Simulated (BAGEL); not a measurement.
**GeS (germanium sulfide) at HF/aug-cc-pVTZ (density fitting with qzvpp-jkfit)**

Aim: the electronic atomisation energy of GeS (germanium sulfide) at HF/aug-cc-pVTZ (density fitting with qzvpp-jkfit), from 3 runs. 

The calculation is run with BAGEL 1.2.2.

12 further runs of the same task are left out: 2 that didn't finish, 10 set aside as unsound or not needed.

## Step 1: Starting point

GeS: 2 atoms, total charge 0, spin state singlet. SMILES: `[S+]#[Ge-]`. Geometry: the measured bond length.

Bond lengths: S1–Ge2 2.012 Å.

## Step 2: The energy at HF/aug-cc-pVTZ (density fitting with qzvpp-jkfit)

hf.json

```json
{ "bagel": [

{
  "title": "molecule",
  "basis": "aug-cc-pvtz.json",
  "df_basis": "qzvpp-jkfit",
  "angstrom": true,
  "geometry": [
    { "atom": "S", "xyz": [       0.000000,       0.000000,       0.000000 ] },
    { "atom": "Ge", "xyz": [       0.000000,       0.000000,       2.012086 ] }
  ]
},

{ "title": "hf" },

{ "title": "print", "file": "orbitals.molden", "orbitals": true }

]}
```

The basis set aug-cc-pVTZ is read from a file made from the Basis Set Exchange's data (not shown).

Launch:

```console
BAGEL_NUM_THREADS=1 BAGEL hf.json > hf.out
```

What it wrote:

```text
* using 1 threads per process

  ===============================================================
  ===============================================================

  *** Geometry ***

  { "atom" : "S", "xyz" : [      0.000000,      0.000000,      0.000000 ] },
  { "atom" : "Ge", "xyz" : [      0.000000,      0.000000,      3.802291 ] },

  Number of auxiliary basis functions:      394

  Since a DF basis is specified, we compute 2- and 3-index integrals:
    o Being stored without compression. Storage requirement is 0.037 GB

  Number of basis functions:      109
  Number of electrons      :       48

    * METHOD: MOLECULE                             0.37

  *** RHF ***

  === Nuclear Repulsion ===
   134.6556418876

      * DIIS with orbital gradients will be used.

  === RHF iteration (aug-cc-pvtz.json) ===
      0      -2472.87057425          0.01281990           0.11
      1      -2472.91957262          0.01165086           0.10
      2      -2472.98833521          0.00113022           0.11
      3      -2472.98929851          0.00037221           0.10
      4      -2472.98943225          0.00007905           0.10
      5      -2472.98943861          0.00002666           0.11
      6      -2472.98943958          0.00001332           0.10
      7      -2472.98943985          0.00000534           0.10
      8      -2472.98943988          0.00000180           0.10
      9      -2472.98943989          0.00000035           0.10
     10      -2472.98943989          0.00000011           0.11
     11      -2472.98943989          0.00000005           0.11
     12      -2472.98943989          0.00000001           0.10
     13      -2472.98943989          0.00000000           0.10
    * SCF iteration converged.

    * Permanent dipole moment:
           (    0.000000,    -0.000000,    -1.096733) a.u.

    * METHOD: HF                                   1.87

    * METHOD: PRINT                                0.06

  ===============================================================
```

It took 2.5 s on 1 thread of Arm Neoverse N1, shared host; peak memory 0.13 GiB.

## Step 3: The Ge atom, same level

hf.json

```json
{ "bagel": [

{
  "title": "molecule",
  "basis": "aug-cc-pvtz.json",
  "df_basis": "qzvpp-jkfit",
  "angstrom": true,
  "geometry": [
    { "atom": "Ge", "xyz": [       0.000000,       0.000000,       0.000000 ] }
  ]
},

{ "title": "uhf", "nopen": 2 },

{ "title": "print", "file": "orbitals.molden", "orbitals": true }

]}
```

The basis set aug-cc-pVTZ is read from a file made from the Basis Set Exchange's data (not shown).

Run the same way, it converges to -2075.36115 Eh (log not shown).

## Step 4: The S atom at the same level

calc.json

```json
{ "bagel": [

{
  "title": "molecule",
  "basis": "aug-cc-pvtz.json",
  "df_basis": "qzvpp-jkfit",
  "angstrom": true,
  "geometry": [
    { "atom": "S", "xyz": [       0.000000,       0.000000,       0.000000 ] }
  ]
},

{ "title": "uhf", "nopen": 2 },

{ "title": "print", "file": "orbitals.molden", "orbitals": true }

]}
```

The basis set aug-cc-pVTZ is read from a file made from the Basis Set Exchange's data (not shown).

Run the same way, it converges to -397.50989 Eh (log not shown).

## Step 5: What came out

At HF/aug-cc-pVTZ (density fitting with qzvpp-jkfit):

| quantity | value |
| --- | --- |
| molecule: total energy | -2472.98944 Eh |
| molecule: dipole moment | 2.79 D |
| molecule: HOMO energy | -10.27 eV |
| molecule: LUMO energy | 0.25 eV |
| molecule: HOMO–LUMO gap | 10.52 eV |
| Ge atom: total energy | -2075.36115 Eh |
| Ge atom: dipole moment | 0.00 D |
| Ge atom: ⟨S²⟩ | 2.011 |
| S atom: total energy | -397.50989 Eh |
| S atom: dipole moment | 0.00 D |
| S atom: ⟨S²⟩ | 2.013 |
| electronic atomisation energy | 3.222 eV |

**Reading.** Taking the molecule apart into free atoms costs 3.22 eV (74 kcal/mol), before zero-point energy and without spin-orbit coupling. Hartree–Fock lacks the correlation of the bonding pairs, which as a rule makes this value much too low; in minimal bases other errors can mask that.
